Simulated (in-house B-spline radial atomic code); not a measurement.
**Excited states and polarisability of Hs³⁰⁺ by several methods**

Aim: excitation energies, oscillator strengths, polarisability and C6 of Hs³⁰⁺ by linear response on several mean fields, with the cost of each.

The numbers are computed with in-house B-spline radial atomic code version 1 (linear response of a closed shell, each method with its own adiabatic kernel; spin-free one-electron X2C, finite nucleus; B-spline basis; no spin-orbit coupling, no double excitations; only terms of natural parity, (−1)^L, with L up to 3 are computed), except any that are marked as measured or tabulated.

## Step 1: The atom as given

- element: hassium (Z = 108)
- charge: +30
- configuration: [Xe] 4f14 5d10
- runs: TDHF; PBE; OLYP; PBEsol; LC-ωPBE; HSE06

Outer shells as boxes (Hund's rule):

Hs³⁰⁺
```
[Xe] core
4f [↑↓][↑↓][↑↓][↑↓][↑↓][↑↓][↑↓]
5d [↑↓][↑↓][↑↓][↑↓][↑↓]
```

Rows of excitations, here in order of energy, give L, multiplicity, 0 for full response or 1 for Tamm-Dancoff, hole, particle, weight of that channel, energy (hartree) and multipole strength; threshold is minus the highest occupied level of the method. polarisability lists the dipole (1), quadrupole (2) and octupole (3) values; f_sum adds the dipole strengths of the shells that respond, at most the outer three principal shells; real and imaginary give α at real and imaginary frequencies.

## Step 2: TDHF

Settings of the run:

```ini
Z = 108
electrons = 78.0
configuration = [Xe] 4f14 5d10
hamiltonian = x2c
method = hf
box_radius = 4.05
rms_radius = 5.966643181944908
intervals = 64
```

Command:

```console
$ python run_td.py task.json out
```

The settings of every run stand in task.json; they run in order.

Results of the run (chosen fields of its result record, rounded):

```text
{
  "status": "converged",
  "c6 [hartree bohr^6]": 0.1943911,
  "f_sum": 70.8497,
  "imaginary [hartree, bohr^3]": {
    "u": [0.0, 5.18, 12.1, 20.7, 34.5, 51.8, 77.7, 121.0, 173.0, 259.0, 432.0, 863.0],
    "alpha": [0.156338, 0.121878, 0.0660396, 0.0358151, 0.0187359, 0.010882, 0.00608464, 0.00305263, 0.00168537, 0.000835782, 0.000331031, 8.96983e-05]
  },
  "real [hartree, bohr^3]": {"omega": [0.874, 2.18, 3.5, 4.81, 6.12, 6.99, 7.87], "alpha": [0.157657, 0.164976, 0.181073, 0.212102, 0.278042, 0.377628, 0.679115]},
  "excitations": [
    [1, 3, 0, "5d", "5f", 1.0, 7.13561, 0.0],
    [1, 3, 1, "5d", "5f", 1.0, 7.13931, 0.0],
    [3, 3, 0, "5d", "5f", 0.999, 7.38746, 0.0],
    [3, 3, 1, "5d", "5f", 1.0, 7.39252, 0.0],
    [3, 1, 0, "5d", "5f", 1.0, 7.6275, 0.4849],
    [3, 1, 1, "5d", "5f", 1.0, 7.63138, 0.49876],
    [2, 3, 0, "5d", "6s", 0.999, 7.91102, 0.0],
    [2, 3, 1, "5d", "6s", 0.999, 7.91253, 0.0],
    [2, 1, 0, "5d", "6s", 0.999, 7.99814, 0.70158],
    [2, 1, 1, "5d", "6s", 0.999, 7.99906, 0.71647],
    [1, 1, 0, "5d", "5f", 0.992, 8.73984, 8.9917],
    [1, 1, 1, "5d", "5f", 0.996, 8.94201, 11.407],
    [1, 3, 0, "5d", "6p", 0.995, 11.4346, 0.0],
    [1, 3, 1, "5d", "6p", 0.996, 11.4361, 0.0],
    [3, 3, 0, "5d", "6p", 0.999, 11.5161, 0.0],
    [3, 3, 1, "5d", "6p", 0.999, 11.5172, 0.0],
    [3, 1, 0, "5d", "6p", 1.0, 11.5683, 0.71398],
    [3, 1, 1, "5d", "6p", 1.0, 11.5689, 0.71578],
    [1, 1, 0, "5d", "6p", 0.998, 11.6156, 2.5162],
    [1, 1, 1, "5d", "6p", 0.997, 11.6199, 2.6608],
    [2, 3, 0, "5d", "5g", 0.905, 14.231, 0.0],
    [2, 3, 1, "5d", "5g", 0.907, 14.2331, 0.0],
    [0, 3, 0, "5d", "6d", 0.993, 14.8958, 0.0],
    [0, 3, 1, "5d", "6d", 0.993, 14.8976, 0.0],
    [2, 1, 0, "5d", "5g", 0.955, 15.0033, 5.128],
    [2, 1, 1, "5d", "5g", 0.942, 15.0237, 5.3999],
    [2, 3, 0, "5d", "6d", 0.997, 15.1032, 0.0],
    [2, 3, 1, "5d", "6d", 0.997, 15.104, 0.0],
    [2, 1, 0, "5d", "6d", 0.96, 15.174, 0.28195],
    [2, 1, 1, "5d", "6d", 0.944, 15.1763, 0.19918],
    "... 66 more rows left out ..."
  ],
  "polarisability [au]": {"1": 0.1563378, "2": 0.05139625, "3": 0.02716857},
  "threshold [hartree]": 36.65478,
  "highest [hartree]": ["5d", -36.65478],
  "lowest_empty [hartree]": -27.80643,
  "responding_from_n": 3,
  "orbital_gaps [hartree]": {"5d-6s": 9.144329, "5d-6p": 12.68103, "5d-6d": 16.15431, "5d-5f": 8.848354}
}
```

It took 8.7 s on 1 thread of Arm Neoverse N1, shared host; peak memory 0.2 GiB.

Lowest ¹P state: 5d→5f ¹P at 237.82 eV, oscillator strength 8.99. Without spin-orbit coupling the levels of so heavy an atom are a model. α = 0.1563 bohr³.

The states in eV; those that feel the box are left out:

| state | weight | full (eV) | Tamm-Dancoff (eV) | f |
| --- | --- | --- | --- | --- |
| 5d→5f ³P | 1.00 | 194.17 | 194.27 | - |
| 5d→5f ³F | 1.00 | 201.02 | 201.16 | - |
| 5d→5f ¹F | 1.00 | 207.55 | 207.66 | - |
| 5d→6s ³D | 1.00 | 215.27 | 215.31 | - |
| 5d→6s ¹D | 1.00 | 217.64 | 217.67 | - |
| 5d→5f ¹P | 0.99 | 237.82 | 243.32 | 8.99 |
| 5d→6p ³P | 0.99 | 311.15 | 311.19 | - |
| 5d→6p ³F | 1.00 | 313.37 | 313.40 | - |
| 5d→6p ¹F | 1.00 | 314.79 | 314.81 | - |
| 5d→6p ¹P | 1.00 | 316.08 | 316.19 | 2.52 |
| 5d→5g ³D | 0.91 | 387.24 | 387.30 | - |
| 5d→6d ³S | 0.99 | 405.33 | 405.38 | - |
| 5d→5g ¹D | 0.95 | 408.26 | 408.82 | - |
| 5d→6d ³D | 1.00 | 410.98 | 411.00 | - |

## Step 3: PBE

Changes to the settings of step 2:

```diff
@@ -4,3 +4,3 @@
 hamiltonian = x2c
-method = hf
+method = pbe,pbe
 box_radius = 4.05
```

From the record:

```text
{
  "status": "converged",
  "c6 [hartree bohr^6]": 0.1956279,
  "f_sum": 70.8418,
  "excitations": [
    [1, 3, 0, "5d", "5f", 1.0, 7.12794, 0.0],
    [1, 3, 1, "5d", "5f", 1.0, 7.13055, 0.0],
    [3, 3, 0, "5d", "5f", 1.0, 7.21304, 0.0],
    [3, 3, 1, "5d", "5f", 1.0, 7.21462, 0.0],
    [3, 1, 0, "5d", "5f", 0.999, 7.43702, 0.45191],
    [3, 1, 1, "5d", "5f", 1.0, 7.44183, 0.47107],
    [2, 3, 0, "5d", "6s", 1.0, 7.63529, 0.0],
    [2, 3, 1, "5d", "6s", 1.0, 7.63592, 0.0],
    [2, 1, 0, "5d", "6s", 0.999, 7.71452, 0.65987],
    [2, 1, 1, "5d", "6s", 1.0, 7.71559, 0.68028],
    [1, 1, 0, "5d", "5f", 0.992, 8.71104, 8.9374],
    [1, 1, 1, "5d", "5f", 0.996, 8.91096, 11.325],
    [1, 3, 0, "5d", "6p", 1.0, 11.2086, 0.0],
    [1, 3, 1, "5d", "6p", 1.0, 11.2094, 0.0],
    [3, 3, 0, "5d", "6p", 1.0, 11.2258, 0.0],
    [3, 3, 1, "5d", "6p", 1.0, 11.2263, 0.0],
    "... 80 more rows left out ..."
  ],
  "polarisability [au]": {"1": 0.157008, "2": 0.05218088, "3": 0.02747614},
  "threshold [hartree]": 35.90651,
  "highest [hartree]": ["5d", -35.90651],
  "lowest_empty [hartree]": -28.60499,
  "orbital_gaps [hartree]": {"5d-6s": 7.677188, "5d-6p": 11.26772, "5d-6d": 14.80148, "5d-5f": 7.301519}
}
```

It took 7.3 s on 1 thread of Arm Neoverse N1, shared host; peak memory 0.22 GiB.

Lowest ¹P state: 5d→5f ¹P at 237.04 eV, oscillator strength 8.94. Without spin-orbit coupling the levels of so heavy an atom are a model. α = 0.1570 bohr³.

## Step 4: OLYP

Changes to the settings of step 3:

```diff
@@ -4,3 +4,3 @@
 hamiltonian = x2c
-method = pbe,pbe
+method = optx,lyp
 box_radius = 4.05
```

From the record:

```text
{
  "status": "converged",
  "c6 [hartree bohr^6]": 0.1942833,
  "f_sum": 70.8435,
  "excitations": [
    [1, 3, 0, "5d", "5f", 1.0, 7.12426, 0.0],
    [1, 3, 1, "5d", "5f", 1.0, 7.12737, 0.0],
    [3, 3, 0, "5d", "5f", 1.0, 7.21959, 0.0],
    [3, 3, 1, "5d", "5f", 1.0, 7.2213, 0.0],
    [3, 1, 0, "5d", "5f", 0.999, 7.4466, 0.44864],
    [3, 1, 1, "5d", "5f", 1.0, 7.45154, 0.46748],
    [2, 3, 0, "5d", "6s", 1.0, 7.66674, 0.0],
    [2, 3, 1, "5d", "6s", 1.0, 7.66791, 0.0],
    [2, 1, 0, "5d", "6s", 0.999, 7.75661, 0.65822],
    [2, 1, 1, "5d", "6s", 1.0, 7.75775, 0.67805],
    [1, 1, 0, "5d", "5f", 0.992, 8.72134, 8.9332],
    [1, 1, 1, "5d", "5f", 0.996, 8.92125, 11.314],
    [1, 3, 0, "5d", "6p", 1.0, 11.1997, 0.0],
    [1, 3, 1, "5d", "6p", 1.0, 11.2013, 0.0],
    [3, 3, 0, "5d", "6p", 1.0, 11.2201, 0.0],
    [3, 3, 1, "5d", "6p", 1.0, 11.2211, 0.0],
    "... 80 more rows left out ..."
  ],
  "polarisability [au]": {"1": 0.1563523, "2": 0.05175501, "3": 0.02718537},
  "threshold [hartree]": 35.98203,
  "highest [hartree]": ["5d", -35.98203],
  "lowest_empty [hartree]": -28.67129,
  "orbital_gaps [hartree]": {"5d-6s": 7.720052, "5d-6p": 11.26958, "5d-6d": 14.71937, "5d-5f": 7.310746}
}
```

Wall time 7.2 s (1 thread of Arm Neoverse N1, shared host); peak memory 0.22 GiB.

Lowest ¹P state: 5d→5f ¹P at 237.32 eV, oscillator strength 8.93. Without spin-orbit coupling the levels of so heavy an atom are a model. α = 0.1564 bohr³.

## Step 5: PBEsol

Changes to the settings of step 4:

```diff
@@ -4,3 +4,3 @@
 hamiltonian = x2c
-method = optx,lyp
+method = pbesol
 box_radius = 4.05
```

From the record:

```text
{
  "status": "converged",
  "c6 [hartree bohr^6]": 0.1955096,
  "f_sum": 70.8427,
  "excitations": [
    [1, 3, 0, "5d", "5f", 1.0, 7.13031, 0.0],
    [1, 3, 1, "5d", "5f", 1.0, 7.13273, 0.0],
    [3, 3, 0, "5d", "5f", 1.0, 7.21612, 0.0],
    [3, 3, 1, "5d", "5f", 1.0, 7.21748, 0.0],
    [3, 1, 0, "5d", "5f", 0.999, 7.43871, 0.45085],
    [3, 1, 1, "5d", "5f", 1.0, 7.44382, 0.47038],
    [2, 3, 0, "5d", "6s", 1.0, 7.64214, 0.0],
    [2, 3, 1, "5d", "6s", 1.0, 7.64275, 0.0],
    "... 88 more rows left out ..."
  ],
  "polarisability [au]": {"1": 0.1569516, "2": 0.05214314, "3": 0.02742688},
  "threshold [hartree]": 35.90287,
  "highest [hartree]": ["5d", -35.90287],
  "lowest_empty [hartree]": -28.60442,
  "orbital_gaps [hartree]": {"5d-6s": 7.68468, "5d-6p": 11.28548, "5d-6d": 14.82424, "5d-5f": 7.298452}
}
```

Run time: 7.3 s. Hardware: 1 thread of Arm Neoverse N1, shared host; peak memory 0.22 GiB.

The first dipole-allowed state is 5d→5f ¹P, 237.07 eV (f = 8.94). Without spin-orbit coupling the levels of so heavy an atom are a model. α = 0.1570 bohr³.

## Step 6: LC-ωPBE

Changes to the settings of step 5:

```diff
@@ -4,3 +4,3 @@
 hamiltonian = x2c
-method = pbesol
+method = lc_wpbe
 box_radius = 4.05
```

From the record:

```text
{
  "status": "converged",
  "c6 [hartree bohr^6]": 0.1957508,
  "f_sum": 70.8415,
  "excitations": [
    [1, 3, 0, "5d", "5f", 1.0, 7.12518, 0.0],
    [1, 3, 1, "5d", "5f", 1.0, 7.12793, 0.0],
    [3, 3, 0, "5d", "5f", 1.0, 7.21218, 0.0],
    [3, 3, 1, "5d", "5f", 1.0, 7.21385, 0.0],
    [3, 1, 0, "5d", "5f", 0.999, 7.43656, 0.45232],
    [3, 1, 1, "5d", "5f", 1.0, 7.44128, 0.47122],
    [2, 3, 0, "5d", "6s", 1.0, 7.64257, 0.0],
    [2, 3, 1, "5d", "6s", 1.0, 7.64324, 0.0],
    [2, 1, 0, "5d", "6s", 0.999, 7.72183, 0.66044],
    [2, 1, 1, "5d", "6s", 1.0, 7.72288, 0.68063],
    [1, 1, 0, "5d", "5f", 0.992, 8.70915, 8.9357],
    [1, 1, 1, "5d", "5f", 0.996, 8.90854, 11.32],
    "... 84 more rows left out ..."
  ],
  "polarisability [au]": {"1": 0.1570717, "2": 0.05218165, "3": 0.02748569},
  "threshold [hartree]": 36.12269,
  "highest [hartree]": ["5d", -36.12269],
  "lowest_empty [hartree]": -28.38806,
  "orbital_gaps [hartree]": {"5d-6s": 8.110777, "5d-6p": 11.69524, "5d-6d": 15.22115, "5d-5f": 7.734636}
}
```

Run time: 9.2 s. Hardware: 1 thread of Arm Neoverse N1, shared host; peak memory 0.23 GiB.

Lowest ¹P state: 5d→5f ¹P at 236.99 eV, oscillator strength 8.94. Without spin-orbit coupling the levels of so heavy an atom are a model. α = 0.1571 bohr³.

## Step 7: HSE06

Changes to the settings of step 6:

```diff
@@ -4,3 +4,3 @@
 hamiltonian = x2c
-method = lc_wpbe
+method = hse06
 box_radius = 4.05
```

From the record:

```text
{
  "status": "converged",
  "c6 [hartree bohr^6]": 0.1953559,
  "f_sum": 70.8436,
  "excitations": [
    [1, 3, 0, "5d", "5f", 1.0, 7.13117, 0.0],
    [1, 3, 1, "5d", "5f", 1.0, 7.13398, 0.0],
    [3, 3, 0, "5d", "5f", 1.0, 7.2586, 0.0],
    [3, 3, 1, "5d", "5f", 1.0, 7.26077, 0.0],
    [3, 1, 0, "5d", "5f", 0.999, 7.48598, 0.46013],
    [3, 1, 1, "5d", "5f", 1.0, 7.49024, 0.47783],
    [2, 3, 0, "5d", "6s", 1.0, 7.71397, 0.0],
    [2, 3, 1, "5d", "6s", 1.0, 7.71473, 0.0],
    "... 88 more rows left out ..."
  ],
  "polarisability [au]": {"1": 0.1568612, "2": 0.05195915, "3": 0.02737783},
  "threshold [hartree]": 36.09394,
  "highest [hartree]": ["5d", -36.09394],
  "lowest_empty [hartree]": -28.43345,
  "orbital_gaps [hartree]": {"5d-6s": 8.022409, "5d-6p": 11.60158, "5d-6d": 15.12325, "5d-5f": 7.660489}
}
```

Wall time 10 s (1 thread of Arm Neoverse N1, shared host); peak memory 0.23 GiB.

The first dipole-allowed state is 5d→5f ¹P, 237.22 eV (f = 8.95). Without spin-orbit coupling the levels of so heavy an atom are a model. α = 0.1569 bohr³.

## Step 8: What came out

```tsv
run	threshold (eV)	5d→5f ¹P (eV)	5d→5f ³P, Tamm-Dancoff (eV)	α (bohr³)	C6 (hartree bohr⁶)	time
TDHF	997.43	237.82	194.27	0.1563	0.1944	8.7 s
PBE	977.07	237.04	194.03	0.1570	0.1956	7.3 s
OLYP	979.12	237.32	193.95	0.1564	0.1943	7.2 s
PBEsol	976.97	237.07	194.09	0.1570	0.1955	7.3 s
LC-ωPBE	982.95	236.99	193.96	0.1571	0.1958	9.2 s
HSE06	982.17	237.22	194.13	0.1569	0.1954	10 s
```

**Reading.** α runs from 0.156 (TDHF) to 0.157 bohr³ (LC-ωPBE). The semilocal functionals put the threshold at 976.97 to 979.12 eV, under Hartree-Fock's 997.43 eV, through self-interaction. Spin-orbit coupling, absent here, splits and mixes these terms strongly in an ion this highly charged, so they need not match single real levels.
